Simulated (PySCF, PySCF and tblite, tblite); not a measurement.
# C₅H₇NOSe: a path driven as rotation about a bond, and NMR exchange

Aim: the barrier and rate of rotation about a bond in C₅H₇NOSe (`CNc1cc(O)c[se]1`), and what it does to NMR lines.

Computed with tblite 0.8.0 (tight binding) and PySCF 2.14.0 (DFT, with response routines of our own); each step states its level. Atoms count from 0 throughout.

### Step 1. The molecule as given

15 atoms, charge 0, multiplicity 1; geometry from: force field or distance geometry start.

Bonds of the start (Å): C0–H10 1.12, C0–H8 1.11, C0–H9 1.13, C0–N1 1.44, C2–C3 1.34, C2–Se7 1.99, C3–C4 1.33, C3–H12 1.14, C4–C6 1.37, C4–O5 1.44, C6–H14 1.10, C6–Se7 2.01, N1–C2 1.45, N1–H11 1.06, O5–H13 1.02.

### Step 2. GFN2-xTB relaxation, start minimum

The job: settings as JSON, then the geometry in Å.

```
{"job": {"xc": "GFN2-xTB", "basis": "xTB", "kind": "relax"}, "charge": 0, "multiplicity": 1}
C     -2.685100     0.493100    -0.275300
N     -1.747100    -0.439800     0.293200
C     -0.339900    -0.126400     0.419900
C      0.667300    -0.493600    -0.389800
C      1.925300    -0.132800    -0.169900
O      2.978400    -0.555100    -1.059500
C      2.258700     0.674100     0.880600
Se     0.513200     1.012000     1.815900
H     -2.358700     0.829500    -1.283500
H     -3.704000     0.007800    -0.365700
H     -2.802900     1.405300     0.356900
H     -2.133100    -1.373300     0.622800
H      0.406500    -1.176600    -1.260800
H      3.743200    -1.138200    -0.714700
H      3.273800     1.022000     1.108000
```

On the command line:

```
$ OMP_NUM_THREADS=1 python ens_run.py task.json out
```

One launch serves the whole session.

The program printed:

```text
step      E/eV     max force
  0    -662.54027    6.178
  1    -663.12131    1.970
  2    -663.24778    1.003
  3    -663.37988    1.217
  4    -663.45702    1.312
  5    -663.52695    0.797
  6    -663.57314    0.599
  7    -663.60131    0.484
  8    -663.62013    0.374
  9    -663.63457    0.335
 10    -663.64848    0.302
 11    -663.66080    0.290
 12    -663.67255    0.266
 13    -663.68454    0.318
 14    -663.69993    0.357
 15    -663.72183    0.513
 16    -663.74917    0.606
 17    -663.78001    0.530
 18    -663.81258    0.387
 19    -663.81919    0.900
 20    -663.83108    0.908
 21    -663.85325    0.366
 22    -663.86414    0.238
 23    -663.88080    0.381
 24    -663.89176    0.377
 25    -663.90874    0.352
 26    -663.92135    0.280
 27    -663.93114    0.260
 28    -663.93748    0.366
 29    -663.94374    0.192
 30    -663.95339    0.211
 31    -663.96038    0.221
 32    -663.96764    0.196
 33    -663.97240    0.155
 34    -663.97665    0.170
 35    -663.98094    0.163
 36    -663.98507    0.171
 37    -663.98876    0.173
 38    -663.99315    0.189
 39    -663.99996    0.276
 40    -664.00962    0.362
 41    -664.01928    0.212
 42    -664.02599    0.264
 43    -664.03142    0.233
 44    -664.03669    0.210
 45    -664.04631    0.222
 46    -664.05224    0.205
 47    -664.05795    0.182
 48    -664.06191    0.198
 49    -664.06585    0.161
 50    -664.06934    0.167
 51    -664.07165    0.132
 52    -664.07385    0.138
 53    -664.07539    0.097
 54    -664.07714    0.120
 55    -664.07864    0.117
 56    -664.08037    0.122
 57    -664.08202    0.106
 58    -664.08474    0.140
 59    -664.08850    0.162
 60    -664.09281    0.150
 61    -664.09658    0.180
 62    -664.10016    0.206
 63    -664.10442    0.214
 64    -664.10944    0.193
 65    -664.11411    0.165
 66    -664.11784    0.166
 67    -664.12129    0.142
 68    -664.12508    0.201
 69    -664.12953    0.207
 70    -664.13333    0.152
 71    -664.13763    0.183
 72    -664.14096    0.140
 73    -664.14588    0.144
 74    -664.14887    0.119
 75    -664.15114    0.113
 76    -664.15265    0.084
 77    -664.15352    0.078
 78    -664.15426    0.080
 79    -664.15495    0.062
 80    -664.15550    0.058
 81    -664.15602    0.068
 82    -664.15675    0.066
 83    -664.15745    0.050
 84    -664.15793    0.042
 85    -664.15823    0.039
 86    -664.15846    0.047
 87    -664.15873    0.049
 88    -664.15904    0.056
 89    -664.15936    0.051
 90    -664.15961    0.040
 91    -664.15979    0.030
 92    -664.15994    0.029
 93    -664.16011    0.054
 94    -664.16036    0.068
 95    -664.16069    0.074
 96    -664.16118    0.066
 97    -664.16187    0.073
 98    -664.16275    0.094
 99    -664.16385    0.101
100    -664.16521    0.127
101    -664.16689    0.136
102    -664.16871    0.102
103    -664.17020    0.090
104    -664.16917    0.230
105    -664.17137    0.075
106    -664.17171    0.055
107    -664.17222    0.060
108    -664.17261    0.054
109    -664.17283    0.031
110    -664.17298    0.029
111    -664.17309    0.023
112    -664.17315    0.014
113    -664.17318    0.009
114    -664.17319    0.007
115    -664.17320    0.005
116    -664.17321    0.004
117    -664.17321    0.004
118    -664.17321    0.004
119    -664.17322    0.003
120    -664.17322    0.003
```

Gain 1.633 eV; displacement 0.72 Å root mean square.

### Step 3. Relaxed scan, rotation

The job: settings as JSON, then the geometry in Å.

```
{"job": {"xc": "GFN2-xTB", "basis": "xTB", "coordinate": [["t", [3, 2, 1, 0], 0.25], ["t", [3, 2, 1, 11], 0.25], ["t", [7, 2, 1, 0], 0.25], ["t", [7, 2, 1, 11], 0.25]], "kind": "drive"}, "charge": 0, "multiplicity": 1}
C     -2.658160     0.586646     0.120527
N     -1.682022    -0.460032    -0.042236
C     -0.346673    -0.153446     0.026211
C      0.687899    -0.932524    -0.398702
C      1.979158    -0.409052    -0.114811
O      3.084403    -1.106525    -0.492279
C      1.999412     0.792423     0.519810
Se     0.275837     1.415768     0.864668
H     -2.593598     1.355286    -0.661724
H     -3.655548     0.151906     0.113694
H     -2.492313     1.068887     1.088214
H     -1.905511    -1.153793    -0.742701
H      0.562772    -1.872457    -0.905894
H      3.875427    -0.623108    -0.228928
H      2.864503     1.348013     0.832240
```

The program printed:

```text
point  coordinate     E/eV
  0     13.900     -664.15862
  1     28.700     -664.12280
  2     43.600     -664.06668
  3     58.500     -663.99969
  4     73.800     -663.94309
  5     89.000     -663.91317
  6    104.400     -663.92505
  7    119.600     -663.97089
  8    134.700     -664.03619
  9    149.600     -664.09428
 10    164.300     -664.12790
 11    179.000     -664.13223
```

The highest point is number 5, 5.7 kcal/mol above the first.

### Step 4. Nudged elastic band, leg 1

Changed since step 3:

```diff
@@ -1,2 +1,2 @@
-{"job": {"xc": "GFN2-xTB", "basis": "xTB", "coordinate": [["t", [3, 2, 1, 0], 0.25], ["t", [3, 2, 1, 11], 0.25], ["t", [7, 2, 1, 0], 0.25], ["t", [7, 2, 1, 11], 0.25]], "kind": "drive"}, "charge": 0, "multiplicity": 1}
+{"job": {"xc": "GFN2-xTB", "basis": "xTB", "kind": "neb"}, "charge": 0, "multiplicity": 1}
 C     -2.658160     0.586646     0.120527
```

The program printed:

```text
image   E - E0 / eV
  0       0.0000
  1       0.0466
  2       0.1577
  3       0.2576
  4       0.2117
  5       0.0845
  6       0.0384
```

The highest point is number 3, 5.9 kcal/mol above the first.

### Step 5. Saddle search, leg 1

The job: settings as JSON, then the geometry in Å.

```
{"job": {"xc": "GFN2-xTB", "basis": "xTB", "kind": "saddle"}, "charge": 0, "multiplicity": 1}
C     -2.513094     0.446771    -0.348260
N     -1.740133    -0.266500     0.656858
C     -0.349972    -0.113126     0.551061
C      0.490164    -0.534143    -0.427294
C      1.860765    -0.222152    -0.212244
O      2.794555    -0.605918    -1.122677
C      2.118600     0.454313     0.939681
Se     0.573950     0.791194     1.920709
H     -2.262254     0.161670    -1.378437
H     -3.569679     0.252219    -0.174495
H     -2.328811     1.514246    -0.232399
H     -1.995093    -1.249299     0.673364
H      0.165089    -1.071590    -1.301774
H      3.669596    -0.331791    -0.826665
H      3.086317     0.774107     1.282572
```

The program printed:

```text
step      E/eV     max force
  0    -663.91561   0.0426
  1    -663.91505   0.0987
  2    -663.91574   0.0381
  3    -663.91545   0.0393
  4    -663.91469   0.0635
  5    -663.91462   0.0333
  6    -663.91478   0.0082
  7    -663.91478   0.0000
lowest wavenumbers (cm-1): -103.0 132.4 168.1 232.2 257.0 275.2
```

Point group C1; 1 imaginary mode, 103i cm⁻¹, carried by C0, H10, N1, H8. Steps downhill from it reached both ends.

### Step 6. Saddle search, other pyramid

The job: settings as JSON, then the geometry in Å.

```
{"job": {"xc": "GFN2-xTB", "basis": "xTB", "kind": "saddle"}, "charge": 0, "multiplicity": 1}
C     -2.210991    -1.025190     1.810601
N     -1.745056    -0.249422     0.672733
C     -0.352526    -0.131920     0.569533
C      0.480927    -0.508722    -0.432760
C      1.852803    -0.202422    -0.213930
O      2.778746    -0.544019    -1.148744
C      2.119367     0.424495     0.963943
Se     0.582232     0.718294     1.969023
H     -1.961344    -0.577020     2.780756
H     -3.292121    -1.131634     1.737181
H     -1.756683    -2.014077     1.759288
H     -2.201382     0.657005     0.640479
H      0.154903    -1.008243    -1.328773
H      3.654662    -0.271550    -0.852868
H      3.088456     0.732579     1.314694
```

The program printed:

```text
step      E/eV     max force
  0    -663.91836   0.8712
  1    -663.97582   0.2220
  2    -663.97710   0.1254
  3    -663.97755   0.1134
  4    -663.97814   0.0112
  5    -663.97817   0.0067
  6    -663.97816   0.0000
lowest wavenumbers (cm-1): -63.7 135.8 185.9 229.5 256.2 279.5
```

Point group C1; 1 imaginary mode, 64i cm⁻¹, carried by C0, H8, H10. Steps downhill from it reached both ends.

### Step 7. Shieldings, start: BHandHLYP/pcSseg-1

The job: settings as JSON, then the geometry in Å.

```
{"job": {"kind": "nmr", "xc": "BHandHLYP", "basis": "pcSseg-1", "pop": false}, "charge": 0, "multiplicity": 1}
C     -2.658160     0.586646     0.120527
N     -1.682022    -0.460032    -0.042236
C     -0.346673    -0.153446     0.026211
C      0.687899    -0.932524    -0.398702
C      1.979158    -0.409052    -0.114811
O      3.084403    -1.106525    -0.492279
C      1.999412     0.792423     0.519810
Se     0.275837     1.415768     0.864668
H     -2.593598     1.355286    -0.661724
H     -3.655548     0.151906     0.113694
H     -2.492313     1.068887     1.088214
H     -1.905511    -1.153793    -0.742701
H      0.562772    -1.872457    -0.905894
H      3.875427    -0.623108    -0.228928
H      2.864503     1.348013     0.832240
```

The program printed:

```text
coarse grid: 60840 points
cycle   1  E = -2725.6435341027  dE =  7.415e-01  |g| = 7.961e-01  |ddm| = 3.920e+00
cycle   2  E = -2725.6589378069  dE = -1.540e-02  |g| = 6.428e-01  |ddm| = 9.939e-01
cycle   3  E = -2725.7205449690  dE = -6.161e-02  |g| = 1.426e-01  |ddm| = 6.048e-01
cycle   4  E = -2725.7244790207  dE = -3.934e-03  |g| = 4.296e-02  |ddm| = 1.498e-01
cycle   5  E = -2725.7248531632  dE = -3.741e-04  |g| = 1.265e-02  |ddm| = 4.637e-02
cycle   6  E = -2725.7248906646  dE = -3.750e-05  |g| = 4.020e-03  |ddm| = 1.422e-02
cycle   7  E = -2725.7248941192  dE = -3.455e-06  |g| = 1.318e-03  |ddm| = 4.159e-03
final grid: 128920 points
cycle   8  E = -2725.7249478067  dE =  1.220e-07  |g| = 1.638e-03  |ddm| = 2.838e-03
cycle   9  E = -2725.7249472390  dE =  5.677e-07  |g| = 2.247e-03  |ddm| = 3.244e-03
cycle  10  E = -2725.7249484728  dE = -1.234e-06  |g| = 1.489e-04  |ddm| = 1.946e-03
cycle  11  E = -2725.7249484787  dE = -5.898e-09  |g| = 3.097e-05  |ddm| = 1.604e-04
cycle  12  E = -2725.7249484794  dE = -6.748e-10  |g| = 1.799e-05  |ddm| = 8.717e-05
converged SCF energy = -2725.7249484794

GIAO shielding tensors (ppm)
atom      isotropic    diamagn.    paramagn.     s11        s22        s33       span
  0 C      151.164     243.409     -92.246    130.072    139.665    183.754     53.682
  1 N      188.754     323.291    -134.538    126.669    184.406    255.186    128.516
  2 C        4.422     255.673    -251.251    -73.569    -17.465    104.301    177.870
  3 C       86.556     252.328    -165.771     26.029     94.299    139.341    113.312
  4 C       21.387     252.716    -231.330    -64.485     33.996     94.648    159.134
  5 O      224.504     384.035    -159.531    147.198    246.554    279.759    132.561
  6 C       95.415     261.736    -166.320     22.459    124.210    139.576    117.117
  7 Se    1379.016    2997.526   -1618.510    960.478   1438.760   1737.809    777.331
  8 H       29.107      28.669       0.438     25.381     26.503     35.438     10.057
  9 H       28.896      27.059       1.837     23.882     26.687     36.119     12.237
 10 H       29.170      29.170       0.000     24.246     29.016     34.247     10.001
 11 H       28.507      34.186      -5.679     18.761     29.308     37.453     18.692
 12 H       26.088      31.986      -5.898     21.899     26.672     29.692      7.793
 13 H       27.549      29.193      -1.645     19.516     26.101     37.030     17.514
 14 H       26.670      32.557      -5.888     22.423     26.969     30.618      8.195
```

Wall time 16 s (1 thread of AMD EPYC 9R45, shared host); peak memory 0.82 GiB.

Key values: HOMO -6.27 eV, LUMO 1.25 eV; dipole 1.49 D.

### Step 8. Shieldings: BHandHLYP/pcSseg-1

The job: settings as JSON, then the geometry in Å.

```
{"job": {"kind": "nmr", "xc": "BHandHLYP", "basis": "pcSseg-1", "pop": false}, "charge": 0, "multiplicity": 1}
C     -2.191852    -1.075333     1.735284
N     -1.745765    -0.194960     0.670046
C     -0.369041    -0.018487     0.615239
C      0.450001    -0.497253    -0.347943
C      1.836321    -0.215842    -0.173307
O      2.730944    -0.649175    -1.099913
C      2.146682     0.488537     0.945223
Se     0.654477     0.898239     1.969921
H     -1.899302    -0.711344     2.732278
H     -3.275198    -1.165084     1.690148
H     -1.744820    -2.056915     1.581791
H     -2.240581     0.691517     0.712617
H      0.090445    -1.046275    -1.199413
H      3.620968    -0.380208    -0.845659
H      3.128715     0.800736     1.254845
```

The program printed:

```text
coarse grid: 60840 points
cycle   1  E = -2725.6427108096  dE =  6.681e-01  |g| = 7.895e-01  |ddm| = 3.897e+00
cycle   2  E = -2725.6579466947  dE = -1.524e-02  |g| = 6.341e-01  |ddm| = 9.650e-01
cycle   3  E = -2725.7162672329  dE = -5.832e-02  |g| = 1.410e-01  |ddm| = 6.058e-01
cycle   4  E = -2725.7200160347  dE = -3.749e-03  |g| = 3.817e-02  |ddm| = 1.423e-01
cycle   5  E = -2725.7203096858  dE = -2.937e-04  |g| = 1.216e-02  |ddm| = 4.225e-02
cycle   6  E = -2725.7203465009  dE = -3.682e-05  |g| = 3.205e-03  |ddm| = 1.259e-02
cycle   7  E = -2725.7203486832  dE = -2.182e-06  |g| = 9.552e-04  |ddm| = 3.660e-03
final grid: 128920 points
cycle   8  E = -2725.7203390382  dE = -1.535e-08  |g| = 1.204e-03  |ddm| = 2.350e-03
cycle   9  E = -2725.7203387895  dE =  2.488e-07  |g| = 1.578e-03  |ddm| = 2.341e-03
cycle  10  E = -2725.7203393771  dE = -5.876e-07  |g| = 1.400e-04  |ddm| = 1.377e-03
cycle  11  E = -2725.7203393827  dE = -5.590e-09  |g| = 3.389e-05  |ddm| = 1.600e-04
cycle  12  E = -2725.7203393835  dE = -7.958e-10  |g| = 1.857e-05  |ddm| = 1.056e-04
converged SCF energy = -2725.7203393835

GIAO shielding tensors (ppm)
atom      isotropic    diamagn.    paramagn.     s11        s22        s33       span
  0 C      140.955     242.038    -101.083    113.166    129.757    179.943     66.777
  1 N      206.806     320.053    -113.247    162.811    205.409    252.198     89.386
  2 C       -0.300     254.317    -254.617    -85.878     -3.214     88.192    174.070
  3 C       58.796     249.032    -190.236    -24.313     66.561    134.141    158.454
  4 C       25.459     252.032    -226.574    -61.562     40.118     97.820    159.381
  5 O      226.458     385.400    -158.943    151.217    246.770    281.386    130.168
  6 C       77.521     261.223    -183.702     -1.637     96.719    137.480    139.118
  7 Se    1302.490    2998.565   -1696.076    816.169   1498.963   1592.336    776.167
  8 H       29.199      28.259       0.940     24.133     29.265     34.201     10.069
  9 H       28.854      27.076       1.778     24.462     26.237     35.862     11.400
 10 H       29.182      28.344       0.838     25.284     27.336     34.926      9.642
 11 H       30.048      33.055      -3.007     21.649     29.049     39.445     17.796
 12 H       25.160      31.580      -6.419     21.888     24.328     29.266      7.379
 13 H       27.484      29.260      -1.776     19.549     25.938     36.964     17.416
 14 H       26.000      31.844      -5.844     21.975     26.355     29.671      7.696
```

Wall time 21 s (1 thread of AMD EPYC 9R45, shared host); peak memory 1 GiB.

Key values: HOMO -6.93 eV, LUMO 0.56 eV; dipole 1.26 D.

Orbitals, density, ELF and potential are computed afterwards from the orbital file.

Frontier orbitals at BHandHLYP/pcSseg-1, with the share of their density that lies nearest to each atom:

| orbital | energy (eV) | lies on |
| --- | --- | --- |
| HOMO | -6.93 | Se7 31 %; C4, C6 about 19 % each; O5 11 % |
| LUMO | 0.56 | C2 26 %; C3, C6 about 14 % each; Se7 15 % |

ELF in a plane through or near 7 of the atoms.

Ten even steps from '0' (0.00) to '9' (1.00):
```
0000000000000000000000000000
0000000000000110000000000000
0000000000014664100000000000
0000000100036887300000000000
0000007861146688400000000000
0000039996342337400330000000
0000039997771626105983000000
0000007984384264006982000000
0000000243531585105753310000
0000130058720455446368981000
0002897562185865568499993000
0001788685782573465379991000
0000257574563530262028950000
0000028982179940141001200000
0000015751099970000000000000
0000002210089960000000000000
0000000000036610000000000000
0000000000000000000000000000
0000000000000000000000000000
0000000000000000000000000000
```
The map spans 12.8 Å across and 9.0 Å up, centred on the molecule. Atoms in the plane (x, y in Å): C3 (-0.7, -0.9), C4 (-1.9, -0.3), O5 (-3.0, -1.1), C6 (-2.0, 1.1), H9 (3.6, -0.3), H12 (-0.5, -1.9), H14 (-2.8, 1.7).

log10 of the density (e/Å³) in the same plane.

Values, 10 rows by 14 columns:
```
-4.0 -4.0 -4.0 -4.0 -4.0 -3.6 -3.1 -3.0 -3.7 -4.0 -4.0 -4.0 -4.0 -4.0
-4.0 -4.0 -4.0 -3.3 -2.9 -2.1 -1.5 -1.5 -2.1 -3.4 -4.0 -4.0 -4.0 -4.0
-4.0 -4.0 -3.4 -1.8 -1.2 -1.2 -0.3 -0.3 -1.4 -2.5 -2.8 -3.6 -4.0 -4.0
-4.0 -4.0 -2.8 -0.8  0.3  0.1  0.5  0.2 -1.1 -1.2 -1.2 -2.4 -3.6 -4.0
-4.0 -4.0 -2.6 -1.4 -0.2  0.2 -0.5 -0.1 -0.8 -0.3 -0.4 -1.5 -2.7 -4.0
-4.0 -3.3 -1.3 -0.2  0.1  0.4  0.0  0.2 -0.1  0.2  0.1 -0.5 -2.2 -4.0
-4.0 -3.4 -1.4  0.4  0.5 -0.3  0.3 -0.5 -0.9 -0.8 -1.0 -1.4 -2.7 -4.0
-4.0 -4.0 -2.5 -1.0 -1.0 -1.4 -0.3 -1.2 -2.2 -2.3 -2.7 -3.2 -4.0 -4.0
-4.0 -4.0 -4.0 -2.9 -2.7 -2.6 -1.8 -2.3 -3.4 -4.0 -4.0 -4.0 -4.0 -4.0
-4.0 -4.0 -4.0 -4.0 -4.0 -4.0 -3.8 -4.0 -4.0 -4.0 -4.0 -4.0 -4.0 -4.0
```
The map spans 12.8 Å across and 9.0 Å up, centred on the molecule. Atoms in the plane (x, y in Å): C3 (-0.7, -0.9), C4 (-1.9, -0.3), O5 (-3.0, -1.1), C6 (-2.0, 1.1), H9 (3.6, -0.3), H12 (-0.5, -1.9), H14 (-2.8, 1.7).

On the surface of density 0.002 e/bohr³ the electrostatic potential runs from -1.33 V near O5 to 2.38 V near H13.

### Step 9. Shieldings, end: BHandHLYP/pcSseg-1

The job: settings as JSON, then the geometry in Å.

```
{"job": {"kind": "nmr", "xc": "BHandHLYP", "basis": "pcSseg-1", "pop": false}, "charge": 0, "multiplicity": 1}
C     -2.501927     0.042683    -0.536208
N     -1.704994     0.230270     0.652940
C     -0.342025     0.075993     0.585366
C      0.452667     0.044616    -0.518306
C      1.848265    -0.021171    -0.237419
O      2.734333    -0.061308    -1.267787
C      2.185760    -0.055390     1.077161
Se     0.673711     0.024714     2.174832
H     -2.420655    -0.971163    -0.947056
H     -3.543029     0.246032    -0.294604
H     -2.175253     0.752417    -1.295717
H     -2.124029    -0.123967     1.501962
H      0.096302     0.059288    -1.531293
H      3.632098    -0.106236    -0.920256
H      3.174591    -0.099220     1.495804
```

The program printed:

```text
coarse grid: 60840 points
cycle   1  E = -2725.6454342746  dE =  7.211e-01  |g| = 7.938e-01  |ddm| = 3.918e+00
cycle   2  E = -2725.6599526418  dE = -1.452e-02  |g| = 6.422e-01  |ddm| = 1.002e+00
cycle   3  E = -2725.7218225672  dE = -6.187e-02  |g| = 1.412e-01  |ddm| = 6.117e-01
cycle   4  E = -2725.7256764788  dE = -3.854e-03  |g| = 4.184e-02  |ddm| = 1.468e-01
cycle   5  E = -2725.7260297976  dE = -3.533e-04  |g| = 1.206e-02  |ddm| = 4.452e-02
cycle   6  E = -2725.7260642998  dE = -3.450e-05  |g| = 3.671e-03  |ddm| = 1.317e-02
cycle   7  E = -2725.7260671216  dE = -2.822e-06  |g| = 1.231e-03  |ddm| = 3.870e-03
final grid: 128920 points
cycle   8  E = -2725.7260675100  dE =  1.021e-07  |g| = 1.530e-03  |ddm| = 2.659e-03
cycle   9  E = -2725.7260670155  dE =  4.946e-07  |g| = 2.101e-03  |ddm| = 3.050e-03
cycle  10  E = -2725.7260680881  dE = -1.073e-06  |g| = 1.371e-04  |ddm| = 1.815e-03
cycle  11  E = -2725.7260680930  dE = -4.970e-09  |g| = 2.812e-05  |ddm| = 1.469e-04
cycle  12  E = -2725.7260680936  dE = -5.948e-10  |g| = 1.536e-05  |ddm| = 8.542e-05
converged SCF energy = -2725.7260680936

GIAO shielding tensors (ppm)
atom      isotropic    diamagn.    paramagn.     s11        s22        s33       span
  0 C      152.661     243.250     -90.589    128.792    145.473    183.720     54.928
  1 N      188.062     323.882    -135.820    130.744    187.178    246.262    115.518
  2 C        6.141     253.654    -247.513    -71.527    -20.159    110.108    181.635
  3 C       88.056     252.641    -164.585     30.663     82.826    150.679    120.015
  4 C       22.424     249.763    -227.339    -63.435     38.365     92.341    155.776
  5 O      224.441     385.115    -160.674    145.068    245.738    282.519    137.451
  6 C       95.916     261.197    -165.280     18.931    133.362    135.456    116.525
  7 Se    1337.047    2997.130   -1660.083    844.096   1363.662   1803.383    959.287
  8 H       29.134      29.058       0.076     24.939     26.831     35.633     10.693
  9 H       28.973      27.140       1.833     23.999     26.988     35.931     11.932
 10 H       28.868      29.354      -0.486     24.804     26.958     34.843     10.039
 11 H       28.714      33.219      -4.505     18.172     31.795     36.176     18.005
 12 H       26.338      32.626      -6.288     21.927     27.038     30.050      8.122
 13 H       27.525      29.004      -1.479     19.603     25.896     37.076     17.473
 14 H       26.751      32.022      -5.272     22.568     27.083     30.600      8.032
```

Wall time 17 s (1 thread of AMD EPYC 9R45, shared host); peak memory 0.83 GiB.

This run: HOMO -6.28 eV, LUMO 0.94 eV; dipole 1.34 D.

(Part 1 of 2 ends here.)
